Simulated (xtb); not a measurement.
**GFN1-xTB run of C2H7PSi2 (SMILES C#C[SiH2][SiH2]P)**

What is the energy change on altering one bond length of C2H7PSi2 at GFN1-xTB? 

The results are computed with xtb 6.7.1.

11 further runs of the same task are left out: 11 set aside as unsound or not needed.

## 1. Starting point

C2H7PSi2: 12 atoms, total charge 0, spin state singlet. SMILES: `C#C[SiH2][SiH2]P`. The coordinates come from a GFN2-xTB relaxation. This is one conformer, not always the lowest.

Bond lengths: C1–C2 1.203 Å, C2–Si3 1.851 Å, Si3–Si4 2.331 Å, Si4–P5 2.241 Å, C1–H6 1.052 Å, Si3–H7 1.468 Å, Si3–H8 1.472 Å, Si4–H9 1.469 Å, Si4–H10 1.471 Å, P5–H11 1.383 Å, P5–H12 1.382 Å. Some angles: C1–C2–Si3 177.1°, C2–Si3–Si4 108.6°, Si3–Si4–P5 115.0°, C2–C1–H6 179.0°, C2–Si3–H7 106.8°, C2–Si3–H8 105.7°, Si4–Si3–H7 113.4°, Si4–Si3–H8 113.6°, Si3–Si4–H9 113.2°, Si3–Si4–H10 112.4°.

## 2. Energy and gradient at GFN1-xTB

File coord:

```
$coord
     -3.529309202135      3.858612876612     -1.391291961994  c
     -2.776952540138      2.286379638185      0.067822270613  c
     -1.471529733246     -0.143449110120      2.219880175859  si
      2.680784377655     -0.997435243100      1.022738675909  si
      3.141518504100     -2.472763325857     -2.919645759808  p
     -4.215657730599      5.237432646184     -2.649584999338  h
     -1.691474956891      0.863737119783      4.794783198752  h
     -3.167313265702     -2.336665250361      1.998838911062  h
      4.326641345898      1.236769056784      1.119681626102  h
      3.867872534623     -2.931267575475      2.627021669410  h
      1.060438712095     -4.050816920748     -2.848384187648  h
      1.774963057077     -0.550533911887     -4.041878516178  h
$end
```

On the command line:

```sh
$ xtb coord --json --grad --gfn 1 --parallel 1 > run.log
```

Standard output:

```text
* xtb version 6.7.1
[...]
          :  # basis functions                  52          :
[...]
          :  # electrons                        28          :
[...]
          :  Hamiltonian                  GFN1-xTB          :
[...]
          :  net charge                          0          :
          :  unpaired electrons                  0          :
[...]
   *** convergence criteria satisfied after 12 iterations ***
[...]
         ::                     SUMMARY                     ::
         :::::::::::::::::::::::::::::::::::::::::::::::::::::
         :: total energy             -14.275836268591 Eh    ::
         :: gradient norm              0.035916294816 Eh/a0 ::
         :: HOMO-LUMO gap              3.681816461564 eV    ::
         ::.................................................::
         :: SCC energy               -14.487860191904 Eh    ::
         :: -> electrostatic           0.005954326845 Eh    ::
         :: repulsion energy           0.217471035502 Eh    ::
         :: dispersion energy         -0.005447112189 Eh    ::
         :: halogen bond corr.         0.000000000000 Eh    ::
         :: add. restraining           0.000000000000 Eh    ::
         :: total charge               0.000000000000 e     ::
         :::::::::::::::::::::::::::::::::::::::::::::::::::::
[...]
        14        2.0000           -0.3996702             -10.8756 (HOMO)
        15                         -0.2643659              -7.1938 (LUMO)
[...]
     #   Z sym  total        # sym  WBO       # sym  WBO       # sym  WBO
 ---------------------------------------------------------------------------
     1   6 c    3.980 --     2 c    2.795     6 h    0.979     3 si   0.170
     2   6 c    3.938 --     1 c    2.795     3 si   1.061
     3  14 si   4.234 --     2 c    1.061     4 si   0.989     7 h    0.908
                             8 h    0.904     1 c    0.170
     4  14 si   4.283 --     5 p    1.194     3 si   0.989    10 h    0.907
                             9 h    0.906
     5  15 p    3.184 --     4 si   1.194    11 h    0.925    12 h    0.925
     6   1 h    0.994 --     1 c    0.979
     7   1 h    0.990 --     3 si   0.908
     8   1 h    0.990 --     3 si   0.904
     9   1 h    0.989 --     4 si   0.906
    10   1 h    0.986 --     4 si   0.907
    11   1 h    1.001 --     5 p    0.925
[...]
          | TOTAL ENERGY              -14.275836268591 Eh   |
          | GRADIENT NORM               0.035916294816 Eh/α |
          | HOMO-LUMO GAP               3.681816461564 eV   |
           -------------------------------------------------
[...]
```

Standard error:

```text
normal termination of xtb
```

Run time: 0.038 s. Hardware: 1 thread of Intel Xeon Platinum 8375C at 2.90GHz (Ice Lake), shared host.

## 3. The distorted shape at the same level

File in.coord:

```
$coord angs
    -2.0666930     2.4578800    -1.1223000  C
    -1.4695000     1.2099000     0.0358900  C
    -0.7787000    -0.0759100     1.1747100  Si
     1.4186100    -0.5278200     0.5412100  Si
     1.6624200    -1.3085300    -1.5450100  P
    -2.4298930     3.1875200    -1.7881600  H
    -0.8950900     0.4570700     2.5372900  H
    -1.6760700    -1.2365100     1.0577400  H
     2.2895600     0.6544700     0.5925100  H
     2.0467900    -1.5511600     1.3901600  H
     0.5611600    -2.1436000    -1.5073000  H
     0.9392700    -0.2913300    -2.1388700  H
$end
```

On the command line:

```sh
$ xtb in.coord --grad --gfn 1 --json > run.log
```

Standard output:

```text
* xtb version 6.7.1
[...]
          :  # basis functions                  52          :
[...]
          :  # electrons                        28          :
[...]
          :  Hamiltonian                  GFN1-xTB          :
[...]
          :  net charge                          0          :
          :  unpaired electrons                  0          :
[...]
   *** convergence criteria satisfied after 13 iterations ***
[...]
         ::                     SUMMARY                     ::
         :::::::::::::::::::::::::::::::::::::::::::::::::::::
         :: total energy             -14.039256517005 Eh    ::
         :: gradient norm              0.314615555089 Eh/a0 ::
         :: HOMO-LUMO gap              1.389567168474 eV    ::
         ::.................................................::
         :: SCC energy               -14.146641030127 Eh    ::
         :: -> electrostatic           0.005052310887 Eh    ::
         :: repulsion energy           0.112624265331 Eh    ::
         :: dispersion energy         -0.005239752209 Eh    ::
         :: halogen bond corr.         0.000000000000 Eh    ::
         :: add. restraining           0.000000000000 Eh    ::
         :: total charge              -0.000000000001 e     ::
         :::::::::::::::::::::::::::::::::::::::::::::::::::::
[...]
        14        2.0000           -0.3924348             -10.6787 (HOMO)
        15                         -0.3413691              -9.2891 (LUMO)
[...]
     #   Z sym  total        # sym  WBO       # sym  WBO       # sym  WBO
 ---------------------------------------------------------------------------
     1   6 C    3.899 --     2 C    2.517     6 H    0.975     3 Si   0.298
     2   6 C    3.841 --     1 C    2.517     3 Si   1.196
     3  14 Si   4.401 --     2 C    1.196     4 Si   0.945     7 H    0.894
                             8 H    0.890     1 C    0.298
     4  14 Si   4.283 --     5 P    1.190     3 Si   0.945     9 H    0.907
                            10 H    0.904
     5  15 P    3.176 --     4 Si   1.190    11 H    0.926    12 H    0.926
     6   1 H    1.005 --     1 C    0.975
     7   1 H    0.991 --     3 Si   0.894
     8   1 H    0.991 --     3 Si   0.890
     9   1 H    0.989 --     4 Si   0.907
    10   1 H    0.980 --     4 Si   0.904
    11   1 H    1.001 --     5 P    0.926
[...]
          | TOTAL ENERGY              -14.039256517005 Eh   |
          | GRADIENT NORM               0.314615555089 Eh/α |
          | HOMO-LUMO GAP               1.389567168474 eV   |
           -------------------------------------------------
[...]
```

Standard error:

```text
normal termination of xtb
```

It took 0.046 s on 1 thread of Intel Xeon Platinum 8375C at 2.90GHz (Ice Lake), shared host.

## 4. Results

At GFN1-xTB:

| quantity | value |
| --- | --- |
| first shape: total energy | -14.27584 Eh |
| first shape: dipole moment | 1.37 D |
| first shape: HOMO energy | -10.88 eV |
| first shape: LUMO energy | -7.19 eV |
| first shape: HOMO–LUMO gap | 3.68 eV |
| first shape: dispersion energy | -14.30 kJ/mol |
| first shape: largest force on an atom | 1.304 eV/Å |
| distorted shape: total energy | -14.03926 Eh |
| distorted shape: dipole moment | 1.03 D |
| distorted shape: HOMO energy | -10.68 eV |
| distorted shape: LUMO energy | -9.29 eV |
| distorted shape: HOMO–LUMO gap | 1.39 eV |
| distorted shape: dispersion energy | -13.76 kJ/mol |
| distorted shape: largest force on an atom | 12.270 eV/Å |
| energy change with the C1–C2 bond stretched from 1.203 to 1.804 Å | 6.438 eV |

With the C1–C2 bond stretched from 1.203 to 1.804 Å the energy rises by 6.44 eV (621 kJ/mol). The first shape isn't relaxed at this level, so the change isn't measured from a minimum. The largest force (first shape) is 1.30 eV/Å: the shape isn't a stationary point for this species at this level. Mulliken charges (first shape) run from -0.10 on C2 to +0.17 on Si3.
